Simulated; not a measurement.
# BiBrF3: a trial structure relaxed, part 3 of 3

Where does this trial cell of BiBrF3 go when cell and atoms are let free?

DFT PBE, scalar-relativistic, plane waves, PAW. Earlier steps stand in the parts before.

### Step 4. Changed: ecutwfc 250 eV, scf.algorithm density_mixing, preconditioner kerker_dos

File input.yaml:

```yaml
crystal:
  lattice:
    - [4.6145154369, 0.0, 0.0]
    - [0.0, 4.6145154369, 0.0]
    - [0.0, 0.0, 4.6145154369]
  atoms:
    - { symbol: Bi, position: [0.0, 0.0, 0.0] }
    - { symbol: Br, position: [0.5, 0.5, 0.5] }
    - { symbol: F, position: [0.0, 0.5, 0.5] }
    - { symbol: F, position: [0.5, 0.0, 0.5] }
    - { symbol: F, position: [0.5, 0.5, 0.0] }
basis:
  ecutwfc: "250 eV"
kpoints:
  mp_grid: { grid: [8, 8, 8] }
hamiltonian:
  xc: pbe
scf:
  occupations: { method: gaussian, width: 0.1 }
  algorithm: density_mixing
  mixing: { preconditioner: kerker_dos }
output:
  forces: true
  eigenvalues: true
  stress: true
```

Launch:

```console
> dft run input.yaml --threads 1 --pin off --max-ram 2048MiB --backend cpu --events-out ev --progress --plain --runs-dir out
```

The log of the run (excerpt; [...] marks lines left out):

```text
Warning: basis.ecutwfc = 250 eV is below the records' recommended 420 eV, and the density's cutoff is lower with it unless basis.ecutrho_ratio is high enough to keep the records' density cutoff: compare with a run at a higher cutoff
Warning: RAYON_NUM_THREADS=1 ignored (pool sized by the plan → 1); use --threads N
[...]
Pseudopotentials: kind: paw
Pseudopotential: Bi, paw, valence charge 15, recommended cutoff 420 eV (normal), Bi.paw
Pseudopotential: Br, paw, valence charge 7, recommended cutoff 420 eV (normal), Br.paw
[...]
Fermi energy:    5.696863 eV
[...]
--- Forces (eV/Å), atoms counted from 1 ---
  atom   1  Bi     0.00000000    -0.00000000     0.00000000
  atom   2  Br     0.00000000     0.00000000     0.00000000
  atom   3  F      0.00000000    -0.00000000    -0.00000000
  atom   4  F     -0.00000000    -0.00000000     0.00000000
  atom   5  F     -0.00000000     0.00000000     0.00000000
[...]
--- Stress (GPa, compression-positive) ---
        0.390450       0.000000       0.000000
        0.000000       0.390450       0.000000
        0.000000       0.000000       0.390450
  P = ⅓ Tr σ = 0.3905 GPa (3.905 kbar)
--- Band table (eV; the first three rows and the last of 35) ---
[... band rows left out ...]
[...]
```

Wall time 2.3 s (1 thread of Arm Neoverse V2, shared host); peak memory 0.31 GiB.

```tsv
run	ending	energy change	pressure (GPa)	gap (eV)	force (eV/Å)	cycles	time
step 3	converged	0	0.0	0.00	0.00	-	29 s
variant	converged	+1.96 eV/atom	0.4	0.00	0.00	9	2.3 s
```

Changing the cutoff, solver and mixing moves the energy by +1.96 eV/atom, and the pressure goes from 0.0 to 0.4 GPa. The lower cutoff gives the higher energy: the smaller basis describes the state less well. The log warns that the cutoff is under what these potentials recommend, so the shift is basis error. These settings are too coarse to quote as the system's properties.

### Step 5. What came out

What follows sums up all 3 parts. Changes of volume or cell count from the first structure of part 1.

```
                                                              quantity                                                                      value
                                symmetry at the end (tolerance 0.05 Å)                                                space group Pm-3m (No. 221)
                                                     conventional cell  a = 4.615 Å, b = 4.615 Å, c = 4.615 Å, α = 90.00°, β = 90.00°, γ = 90.00°
                                                                volume                                                              19.65 Å³/atom
energy over the elements (uncorrected; H, N, O, F and Cl as molecules)                                                              -0.32 eV/atom
                                                       gap on the mesh                                                               none (metal)
```

The space group Pm-3m (No. 221) is kept, and the volume per atom shrinks by 3.3 % from the first guess. It lies below the elements, which doesn't yet make it stable: competing phases were not computed in this session. No finished test with a distortion of lower symmetry is shown, so the end may be a saddle point. The runs treat Bi without spin-orbit coupling. Spin polarisation is off in the runs that give these values; a magnetic solution could lie lower.
